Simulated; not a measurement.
# BH7NOPSi: molecular dynamics, part 2 of 2

The plan is to follow the molecule's vibrations and see whether its bonds hold. The start is relaxed first. Runs: 40 steps of 2.5 fs under a Langevin thermostat at 1000 K; 94 steps of 0.5 fs at constant energy, with velocities drawn for 300 K. SMILES of the start: BNP[SiH2]O.

RKS CAM-B3LYP-D4/STO-3G.

### 8 The trajectory

One step in 5; energies are changes from step 0:

```tsv
time (fs)	T (K)	potential energy change (meV/atom)	total energy change (meV/atom)
0.0	300	0.0	0.00
2.5	227	7.9	0.09
5.0	177	13.3	0.04
7.5	95	22.1	0.09
10.0	81	23.7	0.07
12.5	94	22.3	0.06
15.0	114	20.1	0.09
17.5	176	13.3	0.03
20.0	169	14.2	0.08
22.5	163	14.8	0.04
25.0	111	20.5	0.08
27.5	102	21.4	0.06
30.0	106	21.0	0.08
32.5	136	17.7	0.06
35.0	170	14.1	0.07
37.5	218	8.9	0.06
40.0	237	6.8	0.05
42.5	218	8.8	0.05
45.0	156	15.6	0.07
47.0	112	20.4	0.09
```

time (fs), T (K) and a bar:
```
      0.0        300 ##############################
      2.0        245 #######################
      4.0        193 ###############
      6.0        149 #########
      8.0         83 
     10.0         81 
     12.5         94 ##
     14.5        104 ###
     16.5        158 ###########
     18.5        176 #############
     20.5        171 ############
     22.5        163 ###########
     24.5        118 #####
     26.5        104 ###
     28.5        100 ###
     30.5        112 ####
     32.5        136 ########
     34.5        161 ###########
     37.0        209 #################
     39.0        237 #####################
     41.0        231 #####################
     43.0        211 ##################
     45.0        156 ##########
     47.0        112 ####
```

### 9 Snapshots as a file

Positions (Å) and forces (eV/Å):

```xyz
12
time_fs=6.0 T=149 dE=0.1959
B    -0.685    1.398    1.601    0.093    0.076    1.063
N    -0.850    1.155    0.273    0.159    0.049   -0.680
P     0.334    0.906   -1.025    0.331   -0.847    0.119
Si    0.756   -1.325   -0.649    0.273    1.676    0.168
O    -0.405   -2.300   -1.382   -0.265   -0.581   -0.457
H     0.383    1.484    2.042    0.373   -0.070   -0.004
H    -1.586    1.494    2.339   -0.204    0.122   -0.258
H    -1.791    1.155   -0.137   -0.832   -0.100    0.029
H     1.440    1.356   -0.282   -0.056   -0.172    0.048
H     2.136   -1.386   -1.107   -0.223   -0.587   -0.006
H     0.621   -1.752    0.724    0.245    0.280    0.012
H    -0.270   -2.278   -2.387    0.104    0.154   -0.034
12
time_fs=12.0 T=93 dE=0.2677
B    -0.693    1.388    1.622    0.898   -0.036   -0.274
N    -0.843    1.174    0.260   -1.239    0.190    0.653
P     0.330    0.919   -1.031    0.372   -1.321   -0.191
Si    0.765   -1.343   -0.645   -0.149    1.983    0.205
O    -0.413   -2.296   -1.380   -0.208   -0.597   -0.560
H     0.418    1.512    2.041   -0.726   -0.161   -0.105
H    -1.635    1.418    2.316    0.070    0.182   -0.069
H    -1.829    1.139   -0.109    0.575   -0.096    0.212
H     1.443    1.379   -0.314    0.007   -0.116    0.205
H     2.137   -1.400   -1.086    0.083   -0.607   -0.184
H     0.637   -1.815    0.713    0.218    0.391    0.072
H    -0.258   -2.315   -2.384    0.097    0.187    0.036
12
time_fs=17.5 T=176 dE=0.1601
B    -0.687    1.378    1.633   -0.736   -0.043   -1.111
N    -0.852    1.195    0.261   -0.087   -0.238    0.907
P     0.330    0.919   -1.037    0.346   -1.128    0.154
Si    0.773   -1.338   -0.640    0.030    1.124   -0.512
O    -0.425   -2.304   -1.387    0.143   -0.115   -0.045
H     0.374    1.503    2.054    0.531   -0.010    0.385
H    -1.667    1.401    2.275    0.254    0.133    0.134
H    -1.833    1.092   -0.062   -0.010    0.013   -0.216
H     1.437    1.361   -0.293   -0.053   -0.056    0.082
H     2.134   -1.582   -1.112   -0.392   -0.022   -0.050
H     0.714   -1.760    0.729   -0.058    0.239    0.289
H    -0.217   -2.296   -2.382    0.031    0.102   -0.016
12
time_fs=23.5 T=140 dE=0.2070
B    -0.690    1.367    1.621    0.672    0.455    1.384
N    -0.865    1.211    0.278    0.964   -0.946   -1.147
P     0.334    0.908   -1.042    0.147   -0.502    0.680
Si    0.780   -1.320   -0.638   -0.819   -0.070   -0.019
O    -0.434   -2.314   -1.396    0.423    0.482    0.448
H     0.388    1.475    2.134   -0.730   -0.156   -0.632
H    -1.652    1.425    2.280    0.013    0.022    0.089
H    -1.822    1.055   -0.062   -0.643    0.133   -0.215
H     1.416    1.324   -0.250    0.069    0.038   -0.087
H     2.043   -1.787   -1.163    0.203    0.468   -0.051
H     0.780   -1.617    0.790   -0.193    0.140   -0.429
H    -0.167   -2.245   -2.378   -0.106   -0.065   -0.021
12
time_fs=29.5 T=102 dE=0.2569
B    -0.690    1.367    1.634   -1.018    0.018   -0.688
N    -0.867    1.204    0.270   -0.241   -0.921   -0.360
P     0.339    0.891   -1.040    0.102    0.095    0.469
Si    0.779   -1.302   -0.640   -0.847   -0.336   -0.946
O    -0.435   -2.315   -1.396    0.394    0.636    0.605
H     0.343    1.416    2.101    1.164    0.041    0.272
H    -1.629    1.458    2.315   -0.180    0.042    0.029
H    -1.854    1.082   -0.083    0.610    0.281    0.202
H     1.415    1.298   -0.231    0.043    0.038   -0.152
H     1.997   -1.838   -1.219    0.265    0.648    0.229
H     0.788   -1.442    0.782   -0.126   -0.401    0.306
H    -0.153   -2.213   -2.374   -0.165   -0.140    0.034
12
time_fs=35.0 T=170 dE=0.1693
B    -0.699    1.369    1.640    1.089   -0.269   -0.832
N    -0.865    1.179    0.258    0.112   -0.208    1.217
P     0.345    0.876   -1.034   -0.048    0.464    0.007
Si    0.768   -1.288   -0.649   -0.475   -0.135    0.326
O    -0.428   -2.304   -1.384    0.203    0.285    0.495
H     0.432    1.362    2.061   -1.102    0.046   -0.240
H    -1.635    1.502    2.342    0.241    0.051   -0.258
H    -1.843    1.172   -0.095   -0.026    0.017   -0.205
H     1.435    1.287   -0.249   -0.029   -0.004   -0.041
H     2.035   -1.703   -1.213    0.152    0.305    0.198
H     0.755   -1.391    0.814   -0.055   -0.482   -0.660
H    -0.183   -2.223   -2.371   -0.062   -0.070   -0.008
12
time_fs=41.0 T=231 dE=0.0895
B    -0.692    1.363    1.618   -0.398   -0.196   -0.866
N    -0.863    1.147    0.266    0.377    0.119   -0.035
P     0.350    0.864   -1.028   -0.296    0.688   -0.044
Si    0.752   -1.275   -0.658    0.496    0.308   -0.288
O    -0.417   -2.287   -1.363   -0.073   -0.311   -0.069
H     0.371    1.314    2.010    1.033   -0.067    0.621
H    -1.596    1.566    2.310   -0.312    0.147    0.118
H    -1.801    1.271   -0.144   -0.521   -0.083   -0.093
H     1.459    1.278   -0.274   -0.051   -0.045    0.083
H     2.111   -1.463   -1.143   -0.257   -0.258    0.027
H     0.699   -1.491    0.742   -0.017   -0.339    0.563
H    -0.238   -2.254   -2.363    0.020    0.038   -0.018
12
time_fs=47.0 T=112 dE=0.2445
B    -0.681    1.353    1.585    0.551    0.343    2.253
N    -0.862    1.117    0.267   -0.623    0.422   -1.952
P     0.352    0.860   -1.022   -0.366    0.734   -0.090
Si    0.741   -1.259   -0.667    0.628   -0.250    1.605
O    -0.407   -2.276   -1.343   -0.343   -0.706   -0.762
H     0.413    1.255    2.064   -0.791   -0.007   -0.389
H    -1.599    1.668    2.270    0.417   -0.177   -0.385
H    -1.795    1.331   -0.172    0.376   -0.298    0.455
H     1.468    1.258   -0.271   -0.065   -0.007    0.129
H     2.126   -1.308   -1.071    0.011   -0.650   -0.281
H     0.646   -1.676    0.740    0.178    0.490   -0.611
H    -0.289   -2.274   -2.353    0.028    0.107    0.028
```

Reading of run 2. The temperature starts at 300 K and averages 159 K in the second half, where it ranges from 100 to 238 K. About half is expected from a start at a minimum: kinetic energy passes into potential energy until both shares match. The total energy strays from its start by at most 0.10 meV/atom, 0.6 % of the mean kinetic energy, which is good for a step of 0.5 fs. No bond forms or breaks.

### 10 What came out

What follows sums up all 2 parts.

```
                                 quantity                                      value
                  relaxation of the start                   26 moves, 2.536 eV lower
                            run 1: length                         40 steps of 2.5 fs
  run 1: temperature, first and last step                           917 and 140332 K
          run 1: temperature, second half     mean 184094 K, from 140332 to 235447 K
     run 1: potential energy, second half  +2237 meV/atom from this run's first step
            run 1: bonds formed or broken                                          3
                            run 2: length                         94 steps of 0.5 fs
  run 2: temperature, first and last step                              300 and 112 K
          run 2: temperature, second half              mean 159 K, from 100 to 238 K
     run 2: potential energy, second half    +15 meV/atom from this run's first step
run 2: largest change of the total energy                              0.10 meV/atom
            run 2: bonds formed or broken                                          0
```

Mean temperatures of the second halves: none that means anything (unstable run), 159 K. Bonds changed in run 1 (an artefact of the unstable or too long step). Averages from a run of 47 fs with 12 atoms are rough. The nuclei move classically, without zero-point motion, which matters most for hydrogen. In so small a basis the energies are only a sketch.

Wall time of the runs with 12 atoms in the input: CAM-B3LYP-D4/STO-3G relaxation, 1.8 min; CAM-B3LYP-D4/STO-3G dynamics (2 runs), 4.5 to 9.4 min each. They ran on one thread of Arm Neoverse V1. Launch command: `dft run input.yaml --threads 1 --pin off --max-ram 2048MiB --backend cpu --events-out ev --progress --plain --runs-dir out`. Each time covers all that its run computed. The hosts were shared, and the program was a development build.
